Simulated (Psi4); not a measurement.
# LiI (Lithium Iodide) at M06-2X/def2-TZVPPD (core potential)

Aim: the vertical singlet–triplet gap of LiI (Lithium Iodide) at M06-2X/def2-TZVPPD (core potential), from 2 runs. 

Program for the calculation: Psi4 1.11.

6 further runs of the same task are left out: 5 that didn't finish, 1 set aside as unsound or not needed.

## Step 1: The molecule

LiI: 2 atoms, total charge 0, spin state singlet. As SMILES, `[Li][I]`. The bond length is the measured one.

Bond lengths: Li1–I2 2.392 Å.

## Step 2: Energy and gradient at M06-2X/def2-TZVPPD (core potential)

ili.xyz

```xyz
2
ILi
Li     0.000000     0.000000     0.000000
I      0.000000     0.000000     2.391924
```

job.py

```python
import psi4

psi4.set_memory('1600 MB')
psi4.set_num_threads(1)
psi4.core.set_output_file('ili.out', False)

with open('ili.xyz') as f:
    atoms = ''.join(f.readlines()[2:])
geom = psi4.geometry('0 1\n' + atoms + 'symmetry c1')

options = {'basis': 'def2-TZVPPD', 'puream': True, 'e_convergence': 1e-09, 'd_convergence': 1e-08, 'scf_type': 'pk', 'dft_radial_points': 99, 'dft_spherical_points': 590}
psi4.set_options(options)

e, wfn = psi4.gradient('m06-2x', return_wfn=True)
psi4.oeprop(wfn, 'LOWDIN_CHARGES', 'MAYER_INDICES', 'WIBERG_LOWDIN_INDICES', title='M06-2X')
print('gradient / Eh bohr^-1')
print(e.np.round(6))
print(f'energy = {wfn.energy():.10f} Eh')
for k, v in sorted(psi4.core.scalar_variables().items()):
    print(f'{k:45s} {v:18.10f}')
```

Run with:

```console
$ python job.py
```

ili.out:

```text
[...]
    !!!  WARNING: ECP capability is in beta. Please check occupations closely.  !!!
[...]
  Running in c1 symmetry.
[...]
  Nuclear repulsion =   16.592622006489336
[...]
  Multiplicity = 1
[...]
  Nalpha       = 14
  Nbeta        = 14
[...]
    Number of basis functions: 81
[...]
   @RKS iter   1:  -304.78505936195694   -2.18408e+00   1.22333e-02 DIIS/ADIIS
[...]
   @RKS iter  11:  -305.22808666597388   -2.21689e-12   9.35768e-09 DIIS
[...]
    Orbital Energies [Eh]
    ---------------------
    Doubly Occupied:
       1A     -7.030962     2A     -5.018512     3A     -5.016927
       4A     -5.016927     5A     -2.220812     6A     -1.987242
       7A     -1.986253     8A     -1.986253     9A     -1.984621
      10A     -1.984611    11A     -0.706526    12A     -0.299240
      13A     -0.273133    14A     -0.273133
[...]
  @RKS Final Energy:  -305.22808666597388
   => Energetics <=
    Nuclear Repulsion Energy =             16.5926220064893357
    One-Electron Energy =                -562.6954753953882573
    Two-Electron Energy =                 252.5131340011703287
    DFT Exchange-Correlation Energy =     -11.6383672782453083
    Empirical Dispersion Energy =           0.0000000000000000
    VV10 Nonlocal Energy =                  0.0000000000000000
    Total Energy =                       -305.2280866659738763
[...]
 Multipole Moments:
 ------------------------------------------------------------------------------------
     Multipole            Electronic (a.u.)      Nuclear  (a.u.)        Total (a.u.)
 ------------------------------------------------------------------------------------
 L = 1.  Multiply by 2.5417464519 to convert [e a0] to [Debye]
 Dipole X            :         -0.0000000            0.0000000           -0.0000000
 Dipole Y            :          0.0000000            0.0000000            0.0000000
 Dipole Z            :          4.0254543           -6.9297315           -2.9042772
 Magnitude           :                                                    2.9042772
[...]
  -Total Gradient:
     Atom            X                  Y                   Z
    ------   -----------------  -----------------  -----------------
       1       -0.000000000023     0.000000000218    -0.000299581245
       2        0.000000000024    -0.000000000218     0.000287896907
[...]
```

On the terminal:

```text
gradient / Eh bohr^-1
[[-0.        0.       -0.0003  ]
 [ 0.       -0.        0.000288]]
energy = -305.2280866660 Eh
CURRENT ENERGY                                   -305.2280866660
CURRENT REFERENCE ENERGY                         -305.2280866660
DD SOLVATION ENERGY                                 0.0000000000
DFT FUNCTIONAL TOTAL ENERGY                      -305.2280866660
DFT TOTAL ENERGY                                 -305.2280866660
DFT VV10 ENERGY                                     0.0000000000
DFT XC ENERGY                                     -11.6383672782
GRID ELECTRONS ALPHA                               14.0000001510
GRID ELECTRONS BETA                                14.0000001510
GRID ELECTRONS TOTAL                               28.0000003020
NUCLEAR REPULSION ENERGY                           16.5926220065
ONE-ELECTRON ENERGY                              -562.6954753954
PCM POLARIZATION ENERGY                             0.0000000000
PE ENERGY                                           0.0000000000
SCF ITERATION ENERGY                             -305.2280866660
SCF ITERATIONS                                     11.0000000000
SCF TOTAL ENERGY                                 -305.2280866660
TWO-ELECTRON ENERGY                               252.5131340012
XC GRID RADIAL POINTS                              99.0000000000
XC GRID SPHERICAL POINTS                          590.0000000000
XC GRID TOTAL POINTS                           112676.0000000000
```

It took 14 s on 1 thread of Intel Xeon Platinum 8488C (Sapphire Rapids), shared host; peak memory 0.82 GiB.

## Step 3: The triplet

ili.xyz is that of step 2.

job.py

```python
import psi4

psi4.set_memory(1600000000)
psi4.set_num_threads(1)
psi4.core.set_output_file('run.log', False)

with open('ili.xyz') as f:
    atoms = ''.join(f.readlines()[2:])
molecule = psi4.geometry('0 3\n' + atoms + 'symmetry c1\nno_reorient\nno_com')

options = {'basis': 'def2-TZVPPD', 'reference': 'uks', 'puream': True, 'e_convergence': 1e-09, 'd_convergence': 1e-08, 'scf_type': 'pk', 'dft_radial_points': 99, 'dft_spherical_points': 590, 'maxiter': 100}
psi4.set_options(options)

E, wfn = psi4.gradient('m06-2x', return_wfn=True)
psi4.oeprop(wfn, 'MULLIKEN_CHARGES', 'QUADRUPOLE', 'MAYER_INDICES', title='M06-2X')
print('gradient / Eh bohr^-1')
print(E.np.round(6))
print(f'energy = {wfn.energy():.10f} Eh')
for k, v in sorted(psi4.core.scalar_variables().items()):
    print(f'{k:45s} {v:18.10f}')
```

Run with:

```console
$ python job.py
```

run.log (excerpt; [...] marks lines left out):

```text
[...]
    !!!  WARNING: ECP capability is in beta. Please check occupations closely.  !!!
[...]
  Running in c1 symmetry.
[...]
  Nuclear repulsion =   16.592622006489336
[...]
  Multiplicity = 3
[...]
  Nalpha       = 15
  Nbeta        = 13
[...]
    Number of basis functions: 81
[...]
   @UKS iter   1:  -304.63427902078826   -2.03350e+00   1.08044e-02 ADIIS/DIIS
[...]
   @UKS iter  57:  -305.07943998699596   -8.81073e-12   2.84702e-09 DIIS
[...]
   @S^2 Observed:                2.005809632E+00
[...]
  @UKS Final Energy:  -305.07943998699596
   => Energetics <=
    Nuclear Repulsion Energy =             16.5926220064893357
    One-Electron Energy =                -559.1500063421323148
    Two-Electron Energy =                 249.0617784984484615
    DFT Exchange-Correlation Energy =     -11.5838341498014969
    Empirical Dispersion Energy =           0.0000000000000000
    VV10 Nonlocal Energy =                  0.0000000000000000
    Total Energy =                       -305.0794399869959648
[...]
  -Total Gradient:
     Atom            X                  Y                   Z
    ------   -----------------  -----------------  -----------------
       1       -0.000000000318     0.000000001066     0.029435522453
       2        0.000000000313    -0.000000001064    -0.029456987911
[...]
 Multipole Moments:
 ------------------------------------------------------------------------------------
     Multipole            Electronic (a.u.)      Nuclear  (a.u.)        Total (a.u.)
 ------------------------------------------------------------------------------------
 L = 1.  Multiply by 2.5417464519 to convert [e a0] to [Debye]
 Dipole X            :          0.0000000            0.0000000            0.0000000
 Dipole Y            :         -0.0000001            0.0000000           -0.0000001
 Dipole Z            :       -111.4374403          113.0020318            1.5645915
 Magnitude           :                                                    1.5645915
 L = 2.  Multiply by 1.3450342976 to convert [e a0^2] to [Debye ang]
 Quadrupole XX       :        -27.2052383            0.0000000          -27.2052383
 Quadrupole XY       :         -0.6622518            0.0000000           -0.6622518
[...]
  Mulliken Charges: (a.u.)
   Center  Symbol    Alpha    Beta     Spin     Total
[...]
```

The script printed:

```text
gradient / Eh bohr^-1
[[-0.        0.        0.029436]
 [ 0.       -0.       -0.029457]]
energy = -305.0794399870 Eh
CURRENT ENERGY                                   -305.0794399870
CURRENT REFERENCE ENERGY                         -305.0794399870
DD SOLVATION ENERGY                                 0.0000000000
DFT FUNCTIONAL TOTAL ENERGY                      -305.0794399870
DFT TOTAL ENERGY                                 -305.0794399870
DFT VV10 ENERGY                                     0.0000000000
DFT XC ENERGY                                     -11.5838341498
GRID ELECTRONS ALPHA                               15.0000001542
GRID ELECTRONS BETA                                13.0000001416
GRID ELECTRONS TOTAL                               28.0000002958
NUCLEAR REPULSION ENERGY                           16.5926220065
ONE-ELECTRON ENERGY                              -559.1500063421
PCM POLARIZATION ENERGY                             0.0000000000
PE ENERGY                                           0.0000000000
SCF ITERATION ENERGY                             -305.0794399870
SCF ITERATIONS                                     57.0000000000
SCF TOTAL ENERGY                                 -305.0794399870
TWO-ELECTRON ENERGY                               249.0617784984
XC GRID RADIAL POINTS                              99.0000000000
XC GRID SPHERICAL POINTS                          590.0000000000
XC GRID TOTAL POINTS                           112677.0000000000
```

It took 45 s on 1 thread of Intel Xeon Platinum 8488C (Sapphire Rapids), shared host; peak memory 0.82 GiB.

## Step 4: Summary of results

Level: M06-2X/def2-TZVPPD (core potential).

| quantity | value |
| --- | --- |
| singlet: total energy | -305.22809 Eh |
| singlet: dipole moment | 7.38 D |
| singlet: HOMO energy | -7.43 eV |
| singlet: LUMO energy | -1.65 eV |
| singlet: HOMO–LUMO gap | 5.78 eV |
| singlet: largest force on an atom | 0.015 eV/Å |
| triplet: total energy | -305.07944 Eh |
| triplet: dipole moment | 3.98 D |
| triplet: HOMO energy (highest over α and β) | -3.42 eV |
| triplet: ⟨S²⟩ | 2.006 |
| triplet: largest force on an atom | 1.515 eV/Å |
| vertical energy of the triplet above the singlet | 4.045 eV |

In words: At this shape the triplet lies 4.04 eV (93 kcal/mol) above the singlet.
